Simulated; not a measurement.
# Manganese, beta-Sn type under PBE: structure, energy and stiffness

The plan for manganese in the beta-Sn type structure: relax it, solve it on a dense k-mesh, switch on spin-orbit coupling, then scale the cell to 7 volumes from 88 to 112 % of the relaxed one and try a fit of the equation of state. The k-meshes are 14×14×10 for the relaxation; 27×27×13 for the dense run; 16×16×8 for spin-orbit coupling; 18×18×9 for the volumes.

Program: an electronic-structure code. Level of theory: DFT PBE, plane waves (420 eV) with PAW, scalar-relativistic. These are calculated values, not measurements.

## (1) The structure to begin with

Symmetry: I4_1/amd, No. 141, tetragonal system. Conventional cell: a = 4.488 Å, b = 4.488 Å, c = 2.450 Å, α = 90.00°, β = 90.00°, γ = 90.00°. Around Mn (site symmetry -4m2) lie 6 Mn at 2.33 to 2.45 Å.

Coordinates:

```
CELL_PARAMETERS angstrom
-2.24386 2.24386 1.22515
2.24386 -2.24386 1.22515
2.24386 2.24386 -1.22515
ATOMIC_POSITIONS crystal
Mn 0.00000 0.00000 0.00000
Mn 0.75000 0.25000 0.50000
```

## (2) Relaxing cell and atoms

Input file input.yaml:

```yaml
crystal:
  lattice:
    - [-2.2438589898, 2.2438589898, 1.2251470084]
    - [2.2438589898, -2.2438589898, 1.2251470084]
    - [2.2438589898, 2.2438589898, -1.2251470084]
  atoms:
    - { symbol: Mn, position: [0.0, 0.0, 0.0] }
    - { symbol: Mn, position: [0.75, 0.25, 0.5] }
hamiltonian:
  xc: pbe
  pseudopotentials:
    kind: paw
    paw:
      Mn: "pseudopotentials/Mn.paw"
basis:
  ecutwfc: 420
  fft_grid_basis: typed
kpoints:
  mp_grid: { grid: [14, 14, 10], shift: [0, 0, 0] }
magnetization:
  spin_polarized: false
scf:
  occupations: { method: fermi_dirac, width: 0.1 }
relax:
  max_steps: 60
  f_tol: 0.01
  cell: {}
```

On the command line:

```sh
$ dft run input.yaml --threads 1 --pin off --max-ram 3584MiB --backend cpu --events-out ev --progress --plain --runs-dir out
```

The log of the run:

```text
Warning: crystal.symmetry: narrowed to the stabiliser of the k-point mesh — unitary ops 16 → 4; excluded 12 operations that carry a point of the 14×14×10 mesh (shift [0, 0, 0]) off the mesh (the run samples exactly the mesh kpoints.mp_grid names, as under crystal.symmetry.detect: false, and its converged state has the mesh's symmetry, not the crystal's; ε∞, the Born charges and the force constants of a linear response (`dielectric:` by the response, `phonons.method: dfpt`) are averaged over those of the crystal's operations that the state keeps within a tolerance, where `mesh_tensors`, `unaveraged_element` or `gamma_mean_max_change_ev_ang2` stands beside them; a row that `dielectric.field_direction` solves alone is averaged likewise, with nothing beside; a Γ-centred mesh of equal divisions is mapped onto itself by every operation and keeps the whole group, as does a half-shifted one under kpoints.further_shifts: images)
Engine: dft, x86_64-unknown-linux-gnu
Pseudopotentials: kind: paw
Pseudopotential: Mn, paw, valence charge 15, recommended cutoff 420 eV (normal), <dir>
Functional definition: PBE
  parameter kappa = 0.804
  parameter beta = 0.06672455060314922
  exchange = pbe_x(kappa = kappa, mu = beta*pi^2/3)
  correlation = pbe_c(beta = beta)
Crystal: 2 atoms, lattice volume = 24.674 Å³
Basis set: ecut = 420 eV, 485 PW (Γ), exchange–correlation on 48×48×48 points (8 copies of the dense FFT grid, shifted against one another)
Bands: 19, of which v1, the nominal top of the filled ones, is band 15 counted from 1 (14 counted from 0)
Symmetry: 4 space group operations
k-points: 534 of 1960
Non-local potential: Mn, projectors of the file, l = 0: 3, l = 1: 2, l = 2: 3, l = 3: 1
PAW form: soft (Blöchl's): semilocal exchange-correlation on the pseudo side does not see the compensation charge
PAW one-centre angular grid: Mn, 590 points (default); XC on 64 Gauss nodes
Initial density: superposition of atomic densities (neutral atoms: chi_scale 0, normalization atom), corrected by the library's trained network
Initial wavefunctions: pseudopotential atomic-orbital guess
Functional: x = pbe(κ = 0.804, μ = 0.2195149727645171), c = pbe(β = 0.06672455060314922)
SCF iter   1: F=—  HF=-7796.304493 eV  |F-HF|=—  |Δ(HF+E_count)|=         —  Δρ=9.32e-3  dr2=7.94e-3  ethr=1.77e-3  ⟨swp⟩=4.1  Hψ=79616  notcnv=0
automatic band count: the SCF goes on with 23 bands, as 19 were too few: the levels above may hold too much charge
preconditioner: auto → none  [metal: Δε(μ)=0.001 eV  Ē_g=7.629 eV  σ=0.100 eV  W_gap=0.00  n_scr=8 (ndim 8)  ℏωp=28.0 eV  f_vac=0.000  D(μ)=4.21/eV (n_scr^D=62)  sad-step TF]
SCF iter   2: F=—  HF=-7796.302315 eV  |F-HF|=—  |Δ(HF+E_count)|=   2.18e-3  Δρ=3.20e-3  dr2=1.36e-3  ethr=2.65e-5  ⟨swp⟩=1.2  Hψ=16817  notcnv=0
SCF iter   3: F=—  HF=-7796.302099 eV  |F-HF|=—  |Δ(HF+E_count)|=   2.16e-4  Δρ=4.49e-4  dr2=1.76e-5  ethr=4.55e-6  ⟨swp⟩=2.6  Hψ=18392  notcnv=0
SCF iter   4: F=—  HF=-7796.302096 eV  |F-HF|=—  |Δ(HF+E_count)|=   3.25e-6  Δρ=1.51e-4  dr2=2.05e-6  ethr=5.87e-8  ⟨swp⟩=2.4  Hψ=19572  notcnv=0
iter 5 did not close the SCF: its close was put off for the readings that it lacked (scf_convergence_deferred on its scf_iter line)
SCF iter   5: F=-7796.302097 eV  HF=-7796.302097 eV  |F-HF|=1.61e-8  |Δ(HF+E_count)|=   6.79e-7  Δρ=1.93e-5  dr2=3.54e-8  ethr=6.83e-9  ⟨swp⟩=2.3  Hψ=16723  notcnv=0
SCF iter   6: F=-7796.302097 eV  HF=-7796.302097 eV  |F-HF|=1.19e-10  |Δ(HF+E_count)|=   2.50e-8  Δρ=1.03e-6  dr2=8.46e-11  ethr=1.18e-10  ⟨swp⟩=3.0  Hψ=41466  notcnv=0
SCF 1 converged in 6 iterations: F = -7796.302097 eV  dr2 = 8.46e-11
relax step   1: F+E_penalty+E_count = -7796.30209661 eV  Δ(F+E_penalty+E_count) = +0.000e0 eV  max|allowed force component| = 1.459e-3 eV/Å  Δτ_max = 0.0000 Å  P = -13.029 GPa  Ω = 24.674 Å³  (6 SCF iters, dr2 threshold 1.00e-7 eV, accepted)
[... from here on, the SCF cycles and remarks between the steps are left out ...]
relax step   2: F+E_penalty+E_count = -7796.36473944 eV  Δ(F+E_penalty+E_count) = -6.264e-2 eV  max|allowed force component| = 1.809e-3 eV/Å  Δτ_max = 0.0000 Å  P = -4.309 GPa  Ω = 23.568 Å³  energy of the carried Pulay correction = +2.823e-4 eV  (6 SCF iters, dr2 threshold 2.00e-7 eV, accepted)
relax step   3: F+E_penalty+E_count = -7796.37220958 eV  Δ(F+E_penalty+E_count) = -7.470e-3 eV  max|allowed force component| = 1.883e-3 eV/Å  Δτ_max = 0.0001 Å  P = +0.723 GPa  Ω = 23.037 Å³  energy of the carried Pulay correction = +4.222e-4 eV  (6 SCF iters, dr2 threshold 2.00e-7 eV, accepted)
relax step   4: F+E_penalty+E_count = -7796.37255618 eV  Δ(F+E_penalty+E_count) = -3.466e-4 eV  max|allowed force component| = 1.923e-3 eV/Å  Δτ_max = 0.0001 Å  P = +0.175 GPa  Ω = 23.090 Å³  energy of the carried Pulay correction = +4.078e-4 eV  (6 SCF iters, dr2 threshold 2.00e-7 eV, accepted)
relax step   5: F+E_penalty+E_count = -7796.37391097 eV  Δ(F+E_penalty+E_count) = -1.355e-3 eV  max|allowed force component| = 1.427e-3 eV/Å  Δτ_max = 0.0007 Å  P = -0.724 GPa  Ω = 23.177 Å³  energy of the carried Pulay correction = +3.840e-4 eV  (6 SCF iters, dr2 threshold 2.00e-7 eV, accepted)
relax step   6: F+E_penalty+E_count = -7796.44694839 eV  Δ(F+E_penalty+E_count) = -7.304e-2 eV  max|allowed force component| = 7.371e-4 eV/Å  Δτ_max = 0.0005 Å  P = -2.629 GPa  Ω = 23.270 Å³  energy of the carried Pulay correction = +3.582e-4 eV  (6 SCF iters, dr2 threshold 2.00e-7 eV, accepted)
relax step   7: F+E_penalty+E_count = -7796.62056169 eV  Δ(F+E_penalty+E_count) = -1.736e-1 eV  max|allowed force component| = 2.799e-3 eV/Å  Δτ_max = 0.0003 Å  P = -3.953 GPa  Ω = 23.147 Å³  energy of the carried Pulay correction = +3.895e-4 eV  (6 SCF iters, dr2 threshold 2.00e-7 eV, accepted)
relax step   8: F+E_penalty+E_count = -7796.86881773 eV  Δ(F+E_penalty+E_count) = -2.483e-1 eV  max|allowed force component| = 1.559e-3 eV/Å  Δτ_max = 0.0001 Å  P = -6.080 GPa  Ω = 22.958 Å³  energy of the carried Pulay correction = +4.392e-4 eV  (6 SCF iters, dr2 threshold 2.00e-7 eV, accepted)
relax step   9: F+E_penalty+E_count = -7797.10339989 eV  Δ(F+E_penalty+E_count) = -2.346e-1 eV  max|allowed force component| = 1.366e-3 eV/Å  Δτ_max = 0.0004 Å  P = -2.184 GPa  Ω = 22.253 Å³  energy of the carried Pulay correction = +6.316e-4 eV  (6 SCF iters, dr2 threshold 2.00e-7 eV, accepted)
relax step  10: F+E_penalty+E_count = -7797.28456883 eV  Δ(F+E_penalty+E_count) = -1.812e-1 eV  max|allowed force component| = 1.817e-3 eV/Å  Δτ_max = 0.0004 Å  P = +2.624 GPa  Ω = 21.574 Å³  energy of the carried Pulay correction = +8.226e-4 eV  (6 SCF iters, dr2 threshold 2.00e-7 eV, accepted)
relax step  11: F+E_penalty+E_count = -7797.33032185 eV  Δ(F+E_penalty+E_count) = -4.575e-2 eV  max|allowed force component| = 1.182e-3 eV/Å  Δτ_max = 0.0034 Å  P = -2.542 GPa  Ω = 21.744 Å³  energy of the carried Pulay correction = +7.737e-4 eV  (6 SCF iters, dr2 threshold 2.00e-7 eV, accepted)
relax step  12: F+E_penalty+E_count = -7797.33204930 eV  Δ(F+E_penalty+E_count) = -1.727e-3 eV  max|allowed force component| = 1.274e-3 eV/Å  Δτ_max = 0.0004 Å  P = +0.370 GPa  Ω = 21.513 Å³  energy of the carried Pulay correction = +8.392e-4 eV  (6 SCF iters, dr2 threshold 2.00e-7 eV, accepted)
relax step  13: F+E_penalty+E_count = -7797.33230405 eV  Δ(F+E_penalty+E_count) = -2.547e-4 eV  max|allowed force component| = 1.619e-3 eV/Å  Δτ_max = 0.0004 Å  P = -0.038 GPa  Ω = 21.535 Å³  energy of the carried Pulay correction = +8.328e-4 eV  (6 SCF iters, dr2 threshold 2.00e-7 eV, accepted)
relax step  14: F+E_penalty+E_count = -7797.33231756 eV  Δ(F+E_penalty+E_count) = -1.351e-5 eV  max|allowed force component| = 1.819e-3 eV/Å  Δτ_max = 0.0007 Å  P = -0.006 GPa  Ω = 21.532 Å³  energy of the carried Pulay correction = +8.335e-4 eV  (6 SCF iters, dr2 threshold 4.04e-8 eV, accepted)
relax step  15: F+E_penalty+E_count = -7797.33303289 eV  Δ(F+E_penalty+E_count) = -7.153e-4 eV  max|allowed force component| = 1.594e-2 eV/Å  Δτ_max = 0.0358 Å  P = +1.113 GPa  Ω = 21.425 Å³  energy of the carried Pulay correction = +8.630e-4 eV  (6 SCF iters, dr2 threshold 1.66e-8 eV, accepted)
relax step  16: F+E_penalty+E_count = -7797.33806690 eV  Δ(F+E_penalty+E_count) = -5.034e-3 eV  max|allowed force component| = 4.411e-2 eV/Å  Δτ_max = 0.0604 Å  P = +2.478 GPa  Ω = 21.221 Å³  energy of the carried Pulay correction = +9.201e-4 eV  (6 SCF iters, dr2 threshold 2.00e-7 eV, accepted)
relax step  17: F+E_penalty+E_count = -7797.33417134 eV  Δ(F+E_penalty+E_count) = +3.896e-3 eV  max|allowed force component| = 3.098e-2 eV/Å  Δτ_max = 0.0647 Å  P = +4.282 GPa  Ω = 20.930 Å³  energy of the carried Pulay correction = +1.004e-3 eV  (6 SCF iters, dr2 threshold 2.00e-7 eV, rejected (line search))
relax step  18: F+E_penalty+E_count = -7797.36128822 eV  Δ(F+E_penalty+E_count) = -2.322e-2 eV  max|allowed force component| = 3.548e-2 eV/Å  Δτ_max = 0.0236 Å  P = +2.631 GPa  Ω = 21.152 Å³  energy of the carried Pulay correction = +9.411e-4 eV  (8 SCF iters, accepted)
relax step  19: F+E_penalty+E_count = -7797.37154631 eV  Δ(F+E_penalty+E_count) = -1.026e-2 eV  max|allowed force component| = 2.569e-2 eV/Å  Δτ_max = 0.0177 Å  P = -3.072 GPa  Ω = 21.387 Å³  energy of the carried Pulay correction = +8.732e-4 eV  (6 SCF iters, dr2 threshold 2.00e-7 eV, accepted)
relax step  20: F+E_penalty+E_count = -7797.36011262 eV  Δ(F+E_penalty+E_count) = +1.143e-2 eV  max|allowed force component| = 2.463e-2 eV/Å  Δτ_max = 0.0434 Å  P = +0.128 GPa  Ω = 21.028 Å³  energy of the carried Pulay correction = +9.770e-4 eV  (6 SCF iters, dr2 threshold 2.00e-7 eV, rejected (line search))
relax step  21: F+E_penalty+E_count = -7797.37156660 eV  Δ(F+E_penalty+E_count) = -2.028e-5 eV  max|allowed force component| = 7.681e-2 eV/Å  Δτ_max = 0.0577 Å  P = +2.010 GPa  Ω = 21.014 Å³  energy of the carried Pulay correction = +9.816e-4 eV  (7 SCF iters, rejected (line search))
relax step  22: F+E_penalty+E_count = -7797.37524312 eV  Δ(F+E_penalty+E_count) = -3.697e-3 eV  max|allowed force component| = 7.645e-3 eV/Å  Δτ_max = 0.0163 Å  P = -0.390 GPa  Ω = 21.182 Å³  energy of the carried Pulay correction = +9.327e-4 eV  (8 SCF iters, accepted)
relax step  23: F+E_penalty+E_count = -7797.37535065 eV  Δ(F+E_penalty+E_count) = -1.075e-4 eV  max|allowed force component| = 9.813e-4 eV/Å  Δτ_max = 0.0047 Å  P = +0.073 GPa  Ω = 21.132 Å³  energy of the carried Pulay correction = +9.471e-4 eV  (6 SCF iters, dr2 threshold 2.00e-7 eV, accepted)
relax step  24: F+E_penalty+E_count = -7797.37536832 eV  Δ(F+E_penalty+E_count) = -1.767e-5 eV  max|allowed force component| = 9.833e-5 eV/Å  Δτ_max = 0.0003 Å  P = -0.000 GPa  Ω = 21.143 Å³  energy of the carried Pulay correction = +9.439e-4 eV  (6 SCF iters, dr2 threshold 1.75e-7 eV, accepted)
relax step  25: F+E_penalty+E_count = -7797.48966014 eV  Δ(F+E_penalty+E_count) = -1.143e-1 eV  max|allowed force component| = 2.760e-2 eV/Å  Δτ_max = 0.0000 Å  P = +6.386 GPa  Ω = 21.143 Å³  stress off target by 1.79e1 GPa  SCF on the basis re-selected at this cell (its energy is not comparable with the rows above)  (7 SCF iters)
relax step  26: F+E_penalty+E_count = -7797.55695776 eV  Δ(F+E_penalty+E_count) = -6.730e-2 eV  max|allowed force component| = 1.565e-2 eV/Å  Δτ_max = 0.0394 Å  P = +4.297 GPa  Ω = 21.198 Å³  energy of the carried Pulay correction = -2.049e-5 eV  (6 SCF iters, dr2 threshold 2.00e-7 eV, accepted)
relax step  27: F+E_penalty+E_count = -7797.60653814 eV  Δ(F+E_penalty+E_count) = -4.958e-2 eV  max|allowed force component| = 3.184e-2 eV/Å  Δτ_max = 0.0270 Å  P = +2.909 GPa  Ω = 21.225 Å³  energy of the carried Pulay correction = -3.270e-5 eV  (6 SCF iters, dr2 threshold 2.00e-7 eV, accepted)
relax step  28: F+E_penalty+E_count = -7797.61534792 eV  Δ(F+E_penalty+E_count) = -8.810e-3 eV  max|allowed force component| = 2.063e-3 eV/Å  Δτ_max = 0.0312 Å  P = -0.288 GPa  Ω = 21.443 Å³  energy of the carried Pulay correction = -1.024e-4 eV  (6 SCF iters, dr2 threshold 2.00e-7 eV, accepted)
relax step  29: F+E_penalty+E_count = -7797.61568246 eV  Δ(F+E_penalty+E_count) = -3.345e-4 eV  max|allowed force component| = 9.134e-5 eV/Å  Δτ_max = 0.0029 Å  P = +0.017 GPa  Ω = 21.422 Å³  energy of the carried Pulay correction = -9.518e-5 eV  (6 SCF iters, dr2 threshold 2.00e-7 eV, accepted)
relax step  30: F+E_penalty+E_count = -7797.61569072 eV  Δ(F+E_penalty+E_count) = -8.262e-6 eV  max|allowed force component| = 3.304e-5 eV/Å  Δτ_max = 0.0002 Å  P = +0.009 GPa  Ω = 21.422 Å³  energy of the carried Pulay correction = -9.545e-5 eV  (6 SCF iters, dr2 threshold 7.99e-8 eV, accepted)
relax step  31: F+E_penalty+E_count = -7797.61736989 eV  Δ(F+E_penalty+E_count) = -1.679e-3 eV  max|allowed force component| = 6.394e-5 eV/Å  Δτ_max = 0.0000 Å  P = +0.218 GPa  Ω = 21.422 Å³  stress off target by 5.40e-1 GPa  SCF on the basis re-selected at this cell (its energy is not comparable with the rows above)  (6 SCF iters)
relax step  32: F+E_penalty+E_count = -7797.61742463 eV  Δ(F+E_penalty+E_count) = -5.474e-5 eV  max|allowed force component| = 1.160e-4 eV/Å  Δτ_max = 0.0013 Å  P = -0.009 GPa  Ω = 21.440 Å³  energy of the carried Pulay correction = -5.049e-6 eV  (6 SCF iters, dr2 threshold 2.00e-7 eV, accepted)
relax step  33: F+E_penalty+E_count = -7797.61742934 eV  Δ(F+E_penalty+E_count) = -4.715e-6 eV  max|allowed force component| = 1.166e-4 eV/Å  Δτ_max = 0.0000 Å  P = -0.009 GPa  Ω = 21.440 Å³  stress off target by 3.20e-2 GPa  SCF on the basis re-selected at this cell (its energy is not comparable with the rows above)  (7 SCF iters)
basis re-selected at this cell: Δ(F+E_penalty+E_count) = -4.715e-6 eV, ΔP = -0.001 GPa vs the last step (what re-selecting the basis moved, of the pressure what is left beyond the Pulay correction that the steps carried, after the strain that the cell walked since its last selection, with what the two solves' SCF thresholds leave and, on support functions, any second-order correction that the steps lacked; it is no measure of the basis error at this ecutwfc). This SCF's stress stands 3.20e-2 GPa from its target on what of the cell is left free (relax.cell.stress_tol is 5.00e-2 GPa) and its largest allowed force component is 1.17e-4 eV/Å (relax.f_tol is 1.00e-2 eV/Å): within both
SCF converged after 7 iterations
Free energy (F): -7797.617429 eV
Harris-Foulkes:  -7797.617429 eV  (|F-HF|=1.82e-12)
Internal energy: -7797.524136 eV  (E = F + TS)
E sigma→0 (E₀):  -7797.570783 eV
Entropy (-TS):   -0.093293 eV (-46.647 meV/atom)
Fermi energy:    20.264183 eV
--- Per-component energies (eV) ---
  E_band       = -312.688907
  E_kinetic    = 617.374500
  E_local      = -3118.920999  (includes V_loc(G=0)·N_el)
  E_nonlocal   = 472.652090
  E_hartree    = 1299.288679
  E_xc         = -231.779187
  E_vxc        = -297.060959  (∫ρ·V_xc dr)
  E_paw        = -2592.372475  (= ΣΔE_a)
  E_vpaw       = -585.310879  (= ΣTr[D̂ρ^β])
  E_aug_tail   = -0.000017  (compensation charges beyond the density's cutoff)
  E_ewald      = -4243.766727
  E_smearing   = -0.093293  (= −TS)
  E_closure    = 0.000000  (closes the sum)
  Σ components = -7797.617429   (vs F -7797.617429, Δ=0.00e0)
--- Forces (eV/Å), atoms counted from 1 ---
  atom   1  Mn     0.00011657    -0.00011657     0.00000000
  atom   2  Mn    -0.00011657     0.00011657     0.00000000
  max |Σ_I F_I| component: 0.00e0 eV/Å
--- Stress (GPa, compression-positive) ---
        0.000811       0.002554      -0.006700
        0.002554       0.000811      -0.006700
       -0.006700      -0.006700      -0.029483
  P = ⅓ Tr σ = -0.0093 GPa (-0.093 kbar)
--- Relaxed structure (30 steps of the walk, 27 accepted, 3 SCFs on fresh bases) ---
  F+E_penalty+E_count = -7797.61742934 eV   max|allowed force component| = 1.166e-4 eV/Å   (the final SCF, on the basis selected at the relaxed cell)
  cell:  # Å, volume = 21.4397 Å³
    - [-1.669574110304903, 1.372438076889878, 1.2239555767797794]
    - [1.372438076889878, -1.669574110304903, 1.2239555767797794]
    - [3.0937622839249346, 3.0937622839249346, -1.7681607661982686]
  atoms:
    - { symbol: Mn, position: [-0.04164613203686889, 0.041646132036868906, 6.7926231057540296e-18] }
    - { symbol: Mn, position: [0.7916461320368688, 0.208353867963131, 0.49999999999999983] }
```

Wall time 12 min (1 thread of Intel Xeon Platinum 8259CL at 2.50GHz (Skylake/Cascade Lake), shared host); peak memory 0.74 GiB.

The walk, from the log:

| step | energy change (meV/atom) | largest force (eV/Å) | pressure (GPa) | volume (Å³/atom) | accepted |
| --- | --- | --- | --- | --- | --- |
| 1 | 0.00 | 0.0015 | -13.03 | 12.337 | yes |
| 3 | -35.06 | 0.0019 | 0.72 | 11.518 | yes |
| 5 | -35.91 | 0.0014 | -0.72 | 11.588 | yes |
| 7 | -159.23 | 0.0028 | -3.95 | 11.574 | yes |
| 9 | -400.65 | 0.0014 | -2.18 | 11.126 | yes |
| 11 | -514.11 | 0.0012 | -2.54 | 10.872 | yes |
| 13 | -515.10 | 0.0016 | -0.04 | 10.767 | yes |
| 15 | -515.47 | 0.0159 | 1.11 | 10.713 | yes |
| 17 | -516.04 | 0.0310 | 4.28 | 10.465 | no |
| 19 | -534.72 | 0.0257 | -3.07 | 10.694 | yes |
| 21 | -534.73 | 0.0768 | 2.01 | 10.507 | no |
| 23 | -536.63 | 0.0010 | 0.07 | 10.566 | yes |
| 25 | -593.78 | 0.0276 | 6.39 | 10.571 | yes |
| 27 | -652.22 | 0.0318 | 2.91 | 10.612 | yes |
| 29 | -656.79 | 0.0001 | 0.02 | 10.711 | yes |
| 31 | -657.64 | 0.0001 | 0.22 | 10.711 | yes |
| 33 | -657.67 | 0.0001 | -0.01 | 10.720 | yes |

Steps that repeat a cell are solved on a basis chosen anew, so their changes of energy are no gain of the relaxation.

Changes in the cell that was computed:

|  | before | after | change |
| --- | --- | --- | --- |
| a (Å) | 3.402 | 2.484 | -27.0 % |
| b (Å) | 3.402 | 2.484 | -27.0 % |
| c (Å) | 3.402 | 4.719 | +38.7 % |
| α (°) | 97.45 | 105.25 | +8.0 % |
| β (°) | 97.45 | 105.25 | +8.0 % |
| γ (°) | 137.78 | 120.00 | -12.9 % |
| volume (Å³/atom) | 12.337 | 10.720 | -13.1 % |
| shortest distance (Å) | 2.326 | 2.466 | +6.0 % |
| space group (spins left aside) | I4_1/amd | P6_3/mmc | changed |

[end of part 1 of 3]
